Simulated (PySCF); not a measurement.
# CH2I radical: EPR parameters, part 2 of 2

PySCF 2.14.0. Atoms count from 0.

## (5) EPR parameters: B3LYP/pcH-1 I:dyall-v2z (B3LYP), spin–orbit

The job: settings as JSON, then the geometry in Å.

```
{"job": {"kind": "hepr", "xc": "B3LYP", "basis": {"default": "pcH-1", "I": "dyall-v2z"}, "rel": "so"}, "charge": 0, "multiplicity": 2}
C     -0.241942    -0.005490     0.007326
I      1.797714    -0.010391    -0.126880
H     -0.743654     0.933660     0.239403
H     -0.774141    -0.943112    -0.152918
```

Level: B3LYP/pcH-1 I:dyall-v2z EPR parameters from three collinear SCF solutions, X2C with spin-orbit coupling, screened-nuclear two-electron part, Gaussian nuclei, gas phase.

The log of the run:

```text
spin-free SCF
coarse grid: 18152 points
cycle   1  E = -7155.0223677322  dE = -2.786e-01  |g| = 1.499e-01  |ddm| = 1.321e+00
cycle   2  E = -7155.0237500560  dE = -1.382e-03  |g| = 1.002e-01  |ddm| = 1.843e-01
cycle   3  E = -7155.0262644710  dE = -2.514e-03  |g| = 6.910e-02  |ddm| = 1.427e-01
cycle   4  E = -7155.0290542222  dE = -2.790e-03  |g| = 2.093e-02  |ddm| = 8.030e-02
cycle   5  E = -7155.0291921255  dE = -1.379e-04  |g| = 3.055e-03  |ddm| = 1.916e-02
cycle   6  E = -7155.0292053520  dE = -1.323e-05  |g| = 1.157e-03  |ddm| = 7.270e-03
cycle   7  E = -7155.0292073185  dE = -1.967e-06  |g| = 3.125e-04  |ddm| = 2.991e-03
final grid: 36000 points
cycle   8  E = -7155.0296799098  dE = -2.430e-06  |g| = 4.388e-04  |ddm| = 7.606e-04
cycle   9  E = -7155.0296798524  dE =  5.745e-08  |g| = 4.397e-04  |ddm| = 7.669e-04
cycle  10  E = -7155.0296799533  dE = -1.009e-07  |g| = 1.736e-04  |ddm| = 5.932e-04
cycle  11  E = -7155.0296799699  dE = -1.665e-08  |g| = 5.128e-05  |ddm| = 1.796e-04
cycle  12  E = -7155.0296799706  dE = -6.585e-10  |g| = 8.478e-06  |ddm| = 4.112e-05
converged SCF energy = -7155.0296799706
two-component SCF, magnetisation along principal axis 1
cycle   1  E = -7154.0962941622  dE = -7.154e+03  |FDS-SDF| = 1.219e+02
cycle   2  E = -7156.2657089469  dE = -2.169e+00  |FDS-SDF| = 3.235e-01
cycle   3  E = -7156.2663376925  dE = -6.287e-04  |FDS-SDF| = 1.474e-02
cycle   4  E = -7156.2663746333  dE = -3.694e-05  |FDS-SDF| = 8.865e-03
cycle   5  E = -7156.2663807786  dE = -6.145e-06  |FDS-SDF| = 1.915e-03
cycle   6  E = -7156.2663827740  dE = -1.995e-06  |FDS-SDF| = 9.615e-04
cycle   7  E = -7156.2663831920  dE = -4.180e-07  |FDS-SDF| = 4.688e-04
cycle   8  E = -7156.2663832870  dE = -9.500e-08  |FDS-SDF| = 6.847e-05
cycle   9  E = -7156.2663832913  dE = -4.342e-09  |FDS-SDF| = 1.911e-05
converged, E = -7156.2663832913
two-component SCF, magnetisation along principal axis 2
cycle   1  E = -7154.0962941621  dE = -7.154e+03  |FDS-SDF| = 1.219e+02
cycle   2  E = -7156.2657204786  dE = -2.169e+00  |FDS-SDF| = 3.235e-01
cycle   3  E = -7156.2663522068  dE = -6.317e-04  |FDS-SDF| = 1.474e-02
cycle   4  E = -7156.2663900588  dE = -3.785e-05  |FDS-SDF| = 8.857e-03
cycle   5  E = -7156.2663964081  dE = -6.349e-06  |FDS-SDF| = 1.917e-03
cycle   6  E = -7156.2663985694  dE = -2.161e-06  |FDS-SDF| = 9.629e-04
cycle   7  E = -7156.2663990252  dE = -4.557e-07  |FDS-SDF| = 4.789e-04
cycle   8  E = -7156.2663991344  dE = -1.092e-07  |FDS-SDF| = 7.817e-05
cycle   9  E = -7156.2663991418  dE = -7.352e-09  |FDS-SDF| = 2.370e-05
converged, E = -7156.2663991418
two-component SCF, magnetisation along principal axis 3
cycle   1  E = -7154.0962941622  dE = -7.154e+03  |FDS-SDF| = 1.219e+02
cycle   2  E = -7156.2657083058  dE = -2.169e+00  |FDS-SDF| = 3.235e-01
cycle   3  E = -7156.2663368538  dE = -6.285e-04  |FDS-SDF| = 1.474e-02
cycle   4  E = -7156.2663737530  dE = -3.690e-05  |FDS-SDF| = 8.866e-03
cycle   5  E = -7156.2663798913  dE = -6.138e-06  |FDS-SDF| = 1.915e-03
cycle   6  E = -7156.2663818812  dE = -1.990e-06  |FDS-SDF| = 9.621e-04
cycle   7  E = -7156.2663822982  dE = -4.171e-07  |FDS-SDF| = 4.681e-04
cycle   8  E = -7156.2663823927  dE = -9.448e-08  |FDS-SDF| = 6.812e-05
cycle   9  E = -7156.2663823971  dE = -4.422e-09  |FDS-SDF| = 1.900e-05
converged, E = -7156.2663823971

g tensor 1.98192 2.05080 2.06423   isotropic 2.03231

Hyperfine (MHz)
atom isotope      a_iso        A1        A2        A3
  0    13C      115.74      38.31      50.34     258.56
  1   127I      -22.08    -180.85    -168.90     283.50
  2     1H      -61.48     -97.89     -65.88     -20.69
  3     1H      -61.49     -97.88     -65.89     -20.70

Field gradients (au) and densities at the nuclei (bohr^-3)
atom        Vxx        Vyy        Vzz        centre      nuclear mean
  0 C     -0.0575    -0.2165     0.2740        126.314        126.312
  1 I     -4.1532    -7.0611    11.2143     246244.993     238402.328
  2 H     -0.1356    -0.1679     0.3035          0.475          0.475
  3 H     -0.1355    -0.1677     0.3032          0.475          0.475
without picture change
  1 I                           12.1746                    538254.899
```

Run time: 39 s. Hardware: 1 thread of Arm Neoverse V2, shared host; peak memory 0.69 GiB.

From this job:

```tsv
quantity	value
g(iso)	2.0323
```

## (6) EPR parameters: BHandHLYP/pcH-1 I:dyall-v2z (BHandHLYP), spin–orbit

The job: settings as JSON, then the geometry in Å.

```
{"job": {"kind": "hepr", "xc": "BHandHLYP", "basis": {"default": "pcH-1", "I": "dyall-v2z"}, "rel": "so"}, "charge": 0, "multiplicity": 2}
C     -0.241942    -0.005490     0.007326
I      1.797714    -0.010391    -0.126880
H     -0.743654     0.933660     0.239403
H     -0.774141    -0.943112    -0.152918
```

Method: BHandHLYP/pcH-1 I:dyall-v2z EPR parameters from three collinear SCF solutions, X2C with spin-orbit coupling, screened-nuclear two-electron part, Gaussian nuclei, gas phase.

The log of the run:

```text
spin-free SCF
coarse grid: 18152 points
cycle   1  E = -7154.8985925673  dE = -2.793e-01  |g| = 1.610e-01  |ddm| = 1.268e+00
cycle   2  E = -7154.9046511810  dE = -6.059e-03  |g| = 8.777e-02  |ddm| = 2.073e-01
cycle   3  E = -7154.9077647105  dE = -3.114e-03  |g| = 5.140e-02  |ddm| = 1.222e-01
cycle   4  E = -7154.9091983746  dE = -1.434e-03  |g| = 6.697e-03  |ddm| = 4.995e-02
cycle   5  E = -7154.9093194813  dE = -1.211e-04  |g| = 2.372e-03  |ddm| = 2.205e-02
cycle   6  E = -7154.9093330881  dE = -1.361e-05  |g| = 8.803e-04  |ddm| = 7.309e-03
cycle   7  E = -7154.9093348161  dE = -1.728e-06  |g| = 3.219e-04  |ddm| = 3.145e-03
final grid: 36000 points
cycle   8  E = -7154.9096364249  dE = -1.213e-06  |g| = 2.994e-04  |ddm| = 6.442e-04
cycle   9  E = -7154.9096364504  dE = -2.553e-08  |g| = 2.538e-04  |ddm| = 5.234e-04
cycle  10  E = -7154.9096364900  dE = -3.958e-08  |g| = 7.297e-05  |ddm| = 2.783e-04
cycle  11  E = -7154.9096364974  dE = -7.440e-09  |g| = 3.500e-05  |ddm| = 1.374e-04
converged SCF energy = -7154.9096364974
two-component SCF, magnetisation along principal axis 1
cycle   1  E = -7153.9772006765  dE = -7.154e+03  |FDS-SDF| = 1.218e+02
cycle   2  E = -7156.1406969108  dE = -2.163e+00  |FDS-SDF| = 7.781e-01
cycle   3  E = -7156.1431611673  dE = -2.464e-03  |FDS-SDF| = 2.874e-02
cycle   4  E = -7156.1433462694  dE = -1.851e-04  |FDS-SDF| = 8.122e-03
cycle   5  E = -7156.1433990369  dE = -5.277e-05  |FDS-SDF| = 4.658e-03
cycle   6  E = -7156.1434215679  dE = -2.253e-05  |FDS-SDF| = 2.024e-03
cycle   7  E = -7156.1434287780  dE = -7.210e-06  |FDS-SDF| = 5.624e-04
cycle   8  E = -7156.1434291111  dE = -3.331e-07  |FDS-SDF| = 2.793e-04
cycle   9  E = -7156.1434292215  dE = -1.104e-07  |FDS-SDF| = 1.392e-04
cycle  10  E = -7156.1434292534  dE = -3.185e-08  |FDS-SDF| = 4.682e-05
cycle  11  E = -7156.1434292569  dE = -3.489e-09  |FDS-SDF| = 1.419e-05
converged, E = -7156.1434292569
two-component SCF, magnetisation along principal axis 2
cycle   1  E = -7153.9772006764  dE = -7.154e+03  |FDS-SDF| = 1.218e+02
cycle   2  E = -7156.1407030823  dE = -2.164e+00  |FDS-SDF| = 7.781e-01
cycle   3  E = -7156.1431693738  dE = -2.466e-03  |FDS-SDF| = 2.874e-02
cycle   4  E = -7156.1433543272  dE = -1.850e-04  |FDS-SDF| = 8.085e-03
cycle   5  E = -7156.1434066624  dE = -5.234e-05  |FDS-SDF| = 4.615e-03
cycle   6  E = -7156.1434288033  dE = -2.214e-05  |FDS-SDF| = 1.983e-03
cycle   7  E = -7156.1434358404  dE = -7.037e-06  |FDS-SDF| = 5.539e-04
cycle   8  E = -7156.1434361866  dE = -3.462e-07  |FDS-SDF| = 2.819e-04
cycle   9  E = -7156.1434363093  dE = -1.227e-07  |FDS-SDF| = 1.442e-04
cycle  10  E = -7156.1434363470  dE = -3.767e-08  |FDS-SDF| = 4.727e-05
cycle  11  E = -7156.1434363504  dE = -3.438e-09  |FDS-SDF| = 1.209e-05
converged, E = -7156.1434363504
two-component SCF, magnetisation along principal axis 3
cycle   1  E = -7153.9772006765  dE = -7.154e+03  |FDS-SDF| = 1.218e+02
cycle   2  E = -7156.1406969967  dE = -2.163e+00  |FDS-SDF| = 7.781e-01
cycle   3  E = -7156.1431613586  dE = -2.464e-03  |FDS-SDF| = 2.874e-02
cycle   4  E = -7156.1433465234  dE = -1.852e-04  |FDS-SDF| = 8.123e-03
cycle   5  E = -7156.1433992936  dE = -5.277e-05  |FDS-SDF| = 4.657e-03
cycle   6  E = -7156.1434217952  dE = -2.250e-05  |FDS-SDF| = 2.019e-03
cycle   7  E = -7156.1434289510  dE = -7.156e-06  |FDS-SDF| = 5.562e-04
cycle   8  E = -7156.1434292715  dE = -3.205e-07  |FDS-SDF| = 2.749e-04
cycle   9  E = -7156.1434293774  dE = -1.058e-07  |FDS-SDF| = 1.385e-04
cycle  10  E = -7156.1434294091  dE = -3.175e-08  |FDS-SDF| = 4.744e-05
cycle  11  E = -7156.1434294126  dE = -3.480e-09  |FDS-SDF| = 1.418e-05
converged, E = -7156.1434294126

g tensor 1.98269 2.04400 2.04915   isotropic 2.02528

Hyperfine (MHz)
atom isotope      a_iso        A1        A2        A3
  0    13C      156.54      78.44      88.09     303.08
  1   127I        7.20    -151.21    -105.14     277.95
  2     1H      -75.81    -114.20     -80.67     -32.57
  3     1H      -75.83    -114.20     -80.69     -32.59

Field gradients (au) and densities at the nuclei (bohr^-3)
atom        Vxx        Vyy        Vzz        centre      nuclear mean
  0 C     -0.0433    -0.2263     0.2695        126.142        126.140
  1 I     -4.7118    -6.9509    11.6627     245979.116     238159.985
  2 H     -0.1355    -0.1666     0.3021          0.468          0.468
  3 H     -0.1353    -0.1664     0.3017          0.467          0.467
without picture change
  1 I                           12.6699                    537698.705
```

Run time: 46 s. Hardware: 1 thread of Arm Neoverse V2, shared host; peak memory 0.68 GiB.

From this job:

```tsv
quantity	value
g(iso)	2.0253
```

## (7) Outcome

What follows sums up all 2 parts.

| quantity | value |
| --- | --- |
| point group | C2v |
| rotational constants (main isotopes) | 272.74, 8.85, 8.57 GHz |
| g(iso) (step 3, BP86/pcH-1 I:dyall-v2z (BP86), spin–orbit) | 2.0354 |
| a(iso) (step 3, BP86/pcH-1 I:dyall-v2z (BP86), spin–orbit) | 13C C0 80.2, 127I I1 -55.4, 1H H3 -54.3 MHz |
| surface potential, least and greatest | -0.33 V and 1.19 V |
| g(iso) (step 4, PBE/pcH-1 I:dyall-v2z (PBE), spin–orbit) | 2.0352 |
| a(iso) (step 4, PBE/pcH-1 I:dyall-v2z (PBE), spin–orbit) | 13C C0 90.2, 127I I1 -63.8, 1H H3 -56.0 MHz |
| g(iso) (step 5, B3LYP/pcH-1 I:dyall-v2z (B3LYP), spin–orbit) | 2.0323 |
| a(iso) (step 5, B3LYP/pcH-1 I:dyall-v2z (B3LYP), spin–orbit) | 13C C0 115.7, 1H H3 -61.5, 1H H2 -61.5 MHz |
| g(iso) (step 6, BHandHLYP/pcH-1 I:dyall-v2z (BHandHLYP), spin–orbit) | 2.0253 |
| a(iso) (step 6, BHandHLYP/pcH-1 I:dyall-v2z (BHandHLYP), spin–orbit) | 13C C0 156.5, 1H H3 -75.8, 1H H2 -75.8 MHz |

**Reading.** Relaxing lowered the energy by 0.069 eV in 4 steps; the close pair that moved most is C0–H3, from 1.040 to 1.090 Å. No frequency check was run at this level, so the end point may be a saddle.
